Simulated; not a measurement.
**SnSeS (1T monolayer (Janus) type, one sheet): Wannier inputs, tried as typed**

Which of these Wannier inputs for SnSeS (1T monolayer (Janus) type, one sheet) end well? Each is run as it stands.

Computed with an electronic-structure code (plane waves, PAW; the settings change from run to run, as each input shows, unless a step's input says otherwise).

## (1) The system as given

The structure is trigonal, space group P3m1 (No. 156). The conventional cell has a = 3.754 Å, b = 3.754 Å, c = 29.876 Å, α = 90.00°, β = 90.00°, γ = 120.00°. Sn (site symmetry 3m) has 3 S at 2.60 Å and 3 Se at 2.69 Å as nearest neighbours. Around S (site symmetry 3m) lie 3 Sn at 2.60 Å. Around Se (site symmetry 3m) lie 3 Sn at 2.69 Å.

Structure file:

```
Sn S Se
1.0
     3.75362    0.00000    0.00000
    -1.87681    3.25073    0.00000
     0.00000    0.00000   29.87648
Sn S Se
1 1 1
Direct
  0.00000 0.00000 0.30294
  0.33333 0.66667 0.35117
  0.66667 0.33333 0.24961
```

Cell and atoms come from an earlier r2SCAN relaxation. The cell holds one sheet and vacuum, and is periodic in the plane alone; ε, where given, is a mean over the whole height of the cell, so ε₂ and ε₁ − 1 scale inversely with that height and aren't the sheet's own values. No run includes spin-orbit coupling, which matters for Sn.

## (2) Try 1

Input file input.yaml:

```yaml
crystal:
  lattice:
    - [3.7536165492, 0.0, 0.0]
    - [-1.8768082746, 3.2507272877, 0.0]
    - [0.0, 0.0, 29.876475856]
  atoms:
    - { symbol: Sn, position: [0.0, 0.0, 0.3029443765] }
    - { symbol: S, position: [0.3333333333, 0.6666666667, 0.3511709074] }
    - { symbol: Se, position: [0.6666666667, 0.3333333333, 0.2496057618] }
  periodic: [true, true, false]
kpoints:
  mp_grid: { grid: [6, 6, 1] }
  band_path:
    path:
      - [0, 0, 0]
      - [0.5, 0, 0]
      - [0.3333333333333, 0.3333333333333, 0]
      - [0, 0, 0]
    npoints: 10
hamiltonian:
  xc: pbe
scf:
  occupations: { method: fixed }
  n_extra_bands: 6
output:
  forces: false
  stress: false
  eigenvalues: true
  wannier:
    kmesh: [1, 1, 1]
    projections:
      - { species: S, l: s, shell: 3 }
      - { species: S, l: p, shell: 3 }
      - { species: Se, l: s, shell: 4 }
      - { species: Se, l: p, shell: 4 }
    minimise: true
    write_hr: true
    conv_tol: 1.0e-08
    max_iter: 1000
```

Log, shortened:

```text
scf.n_extra_bands = 6 over 18 filled bands (N_el = 36.0): the run solves 24 bands
[...]
Pseudopotentials: kind: paw
Pseudopotential: Sn, paw, valence charge 14, recommended cutoff 420 eV (normal), Sn.paw
Pseudopotential: S, paw, valence charge 6, recommended cutoff 420 eV (normal), S.paw
Pseudopotential: Se, paw, valence charge 16, recommended cutoff 420 eV (normal), Se.paw
Functional definition: PBE
[...]
Crystal: 3 atoms, lattice volume = 364.552 Å³
Basis set: ecut = 420 eV, 7155 PW (Γ)
Bands: 24, of which v1, the nominal top of the filled ones, is band 18 counted from 1 (17 counted from 0)
Symmetry: 6 space group operations
Space group: P3m1 (ITA 156), of the structure as read, at distance tolerance 7.1e-5 Å
k-points: 7 of 36 (time reversal used)
[...]
SCF iter   1: F=—  HF=-12396.372721 eV  |F-HF|=—  |Δ(HF+E_count)|=         —  Δρ=1.14e-3  dr2=4.05e-2  ethr=1.77e-3  ⟨swp⟩=7.7  Hψ=828  notcnv=0  defer=27
[...]
SCF iter   7: F=-12396.368628 eV  HF=-12396.368628 eV  |F-HF|=1.51e-8  |Δ(HF+E_count)|=   2.98e-6  Δρ=3.56e-6  dr2=4.70e-8  ethr=2.78e-10  ⟨swp⟩=21.0  Hψ=1477  notcnv=0
[...]
NSCF: frozen V_eff on 31 k-points, pencils in batches of 32, up to order 108
NSCF: frozen V_eff on 1 k-points
SCF converged after 7 iterations
Free energy (F): -12396.368628 eV
[...]
E sigma→0 (E₀):  -12396.368628 eV
Fermi energy:    -6.235831 eV
[...]
--- Band table (eV; the first three rows and the last of 7) ---
  k-point 0: bands = ["-52.7599", "-52.7599", "-52.7362", "-52.7362", "-52.7266", "-27.3580", "-27.3580", "-27.3219", "-27.3037", "-27.3037", "-19.8739", "-18.3014", "-11.5778", "-7.3207", "-7.1539", "-7.1539", "-6.2358", "-6.2358", "-4.4418", "-2.9098", "-1.3747 (-1.3747°)", "-1.3747 [...]
  ° read free of the cell's end (the report's vacuum.weakly_bound_levels)
Wannier search: line search 1 of at most 1000: gauge-dependent spread (as the search counts it) 1.7369274 Å², largest recent change 7.1e-1 Å² and fall left 3.2e-2 Å² against conv_tol 1.0e-8 Å², 0 stops escaped
```

Wall time 7.5 s (1 × NVIDIA H100 80GB HBM3 with 2 threads of AMD EPYC 7R13 (Zen 3), shared host); peak host memory 1.3 GiB.

wannier.win names the bands that the functions span: 11-18 (counted from 1; 18 are filled).

The head of wannier.spreads.toml:

```toml
omega_i_ang2 = 6.4418242778912145
omega_d_ang2 = 0.038310276737568746
omega_od_ang2 = 1.048357786883045
omega_total_ang2 = 7.528492341511829
least_projectability = 0.7160464739034202
b_vectors_match_mmn = true
n_iter = 49
converged = true
rejected_fitted_steps = 2
```

The functions (centres in Å, on-site energies from the top of the filled bands):

| n | x | y | z | spread (Å²) | on-site (eV) | nearest atoms | distance (Å) |
| --- | --- | --- | --- | --- | --- | --- | --- |
| 1 | 0.152 | 2.255 | 10.875 | 0.946 | -6.885 | S2 | 0.42 |
| 2 | 0.399 | 2.397 | 9.826 | 1.031 | -6.915 | S2 | 0.81 |
| 3 | -0.541 | 2.393 | 10.265 | 0.782 | -1.917 | S2 | 0.63 |
| 4 | -0.076 | 1.587 | 10.265 | 0.782 | -1.912 | S2 | 0.63 |
| 5 | 1.967 | 0.902 | 7.095 | 1.034 | -7.565 | Se3 | 0.42 |
| 6 | 1.864 | 1.775 | 7.719 | 0.883 | -1.381 | Se3 | 0.74 |
| 7 | 1.396 | 0.947 | 7.706 | 0.921 | -0.375 | Se3 | 0.56 |
| 8 | 2.165 | 0.757 | 8.240 | 1.151 | -7.019 | Se3 | 0.90 |

Along the path each interpolated band stays within 1.72, 0.81, 1.53, 0.86, 0.33, 0.31, 0.82, 1.30 eV of the nearest computed level, from the lowest band up.

Misses of an eV or more mean that the model does not follow those bands.

**Diagnosis.** No error, yet the numbers are spoiled by the input. The Wannier mesh is a single point. To mend it, use at least a few divisions an axis.

## (3) Try 2

Edit input.yaml of step 2 so:

```diff
@@ -23,3 +23,3 @@
   occupations: { method: fixed }
-  n_extra_bands: 6
+  n_extra_bands: 7
 output:
@@ -29,7 +29,6 @@
   wannier:
-    kmesh: [1, 1, 1]
+    kmesh: [7, 7, 1]
     projections:
-      - { species: S, l: s, shell: 3 }
+      - { species: Sn, l: s, shell: 5 }
       - { species: S, l: p, shell: 3 }
-      - { species: Se, l: s, shell: 4 }
       - { species: Se, l: p, shell: 4 }
@@ -39 +38,2 @@
     max_iter: 1000
+    disentanglement: { window: [-16.24, 6.8], frozen_window: [-13.24, -4.4] }
```

Log, shortened:

```text
scf.n_extra_bands = 7 over 18 filled bands (N_el = 36.0): the run solves 25 bands
[...]
Pseudopotentials: kind: paw
Pseudopotential: Sn, paw, valence charge 14, recommended cutoff 420 eV (normal), Sn.paw
Pseudopotential: S, paw, valence charge 6, recommended cutoff 420 eV (normal), S.paw
Pseudopotential: Se, paw, valence charge 16, recommended cutoff 420 eV (normal), Se.paw
Functional definition: PBE
[...]
Crystal: 3 atoms, lattice volume = 364.552 Å³
Basis set: ecut = 420 eV, 7155 PW (Γ)
Bands: 25, of which v1, the nominal top of the filled ones, is band 18 counted from 1 (17 counted from 0)
Symmetry: 6 space group operations
Space group: P3m1 (ITA 156), of the structure as read, at distance tolerance 7.1e-5 Å
k-points: 7 of 36 (time reversal used)
[...]
the Wannier pass solved 11 of the 49 points of its mesh, and has the states at the others by symmetry: states obtained by the crystal's operations at points that were solved too leave a residual of 4.96e-13 eV (read by the count's bands and the next), within 8.33e-6 eV
NSCF: frozen V_eff on 11 k-points
the Wannier pass solved 11 of the 49 points of its mesh, and has the states at the others by symmetry: states obtained by the crystal's operations at points that were solved too leave a residual of 4.69e-13 eV (read by the count's bands and the next), within 8.33e-6 eV
SCF converged after 7 iterations
Free energy (F): -12396.368628 eV
[...]
E sigma→0 (E₀):  -12396.368628 eV
Fermi energy:    -6.235736 eV
[...]
--- Band table (eV; the first three rows and the last of 7) ---
[...]
  ° read free of the cell's end (the report's vacuum.weakly_bound_levels)
Wannier search: line search 1 of at most 1000: gauge-dependent spread (as the search counts it) 0.5445355 Å², largest recent change 4.0e-1 Å² and fall left 1.5e-4 Å² against conv_tol 1.0e-8 Å², 0 stops escaped
```

Wall time 22 s (1 × NVIDIA H100 80GB HBM3 with 2 threads of AMD EPYC 7R13 (Zen 3), shared host); peak host memory 1.4 GiB.

The windows are typed on the program's own energy scale, on which the last band filled by count tops at -6.24 eV.

The head of wannier.spreads.toml:

```toml
omega_i_ang2 = 16.664203102638773
omega_d_ang2 = 0.01572615433349384
omega_od_ang2 = 0.5148125327296759
omega_total_ang2 = 17.194741789701943
least_projectability = 0.3687071278863014
b_vectors_match_mmn = true
n_iter = 34
converged = true
rejected_fitted_steps = 0
dis_converged = true
dis_n_iter = 184
dis_n_moved = 0
dis_level_miss = 0.005975824375318453
```

The functions (centres in Å, on-site energies from the top of the filled bands):

| n | x | y | z | spread (Å²) | on-site (eV) | nearest atoms | distance (Å) |
| --- | --- | --- | --- | --- | --- | --- | --- |
| 1 | 0.000 | 0.000 | 9.055 | 3.225 | -1.699 | Sn1 | 0.00 |
| 2 | 0.010 | 2.173 | 10.429 | 2.047 | -1.946 | S2 | 0.06 |
| 3 | -0.046 | 2.234 | 10.291 | 2.202 | -2.331 | S2 | 0.22 |
| 4 | 0.035 | 2.094 | 10.291 | 2.202 | -2.331 | S2 | 0.22 |
| 5 | 1.988 | 1.019 | 7.649 | 2.506 | -1.885 | Se3 | 0.23 |
| 6 | 1.766 | 1.019 | 7.649 | 2.506 | -1.885 | Se3 | 0.23 |
| 7 | 1.877 | 1.212 | 7.649 | 2.506 | -1.885 | Se3 | 0.23 |

Along the path each interpolated band stays within 0.01, 0.02, 0.02, 0.02, 0.02, 0.01, 0.10 eV of the nearest computed level, from the lowest band up; bands outside the frozen window needn't match, and between the mesh's points a coarse mesh lets the others stray too.

## (4) Summary

```tsv
try	settings	ended	result	fault	time
1	PBE, 8 functions, 1×1×1	converged	spread 7.53 Å²	the Wannier mesh is a single point	7.5 s
2	PBE, 7 functions, 7×7×1, window -16.24 to 6.8 eV, frozen -13.24 to -4.4 eV	converged	spread 17.19 Å²		22 s
```

**Reading.** 2 converged. These values shouldn't be quoted for the material: the settings weren't chosen for accuracy.
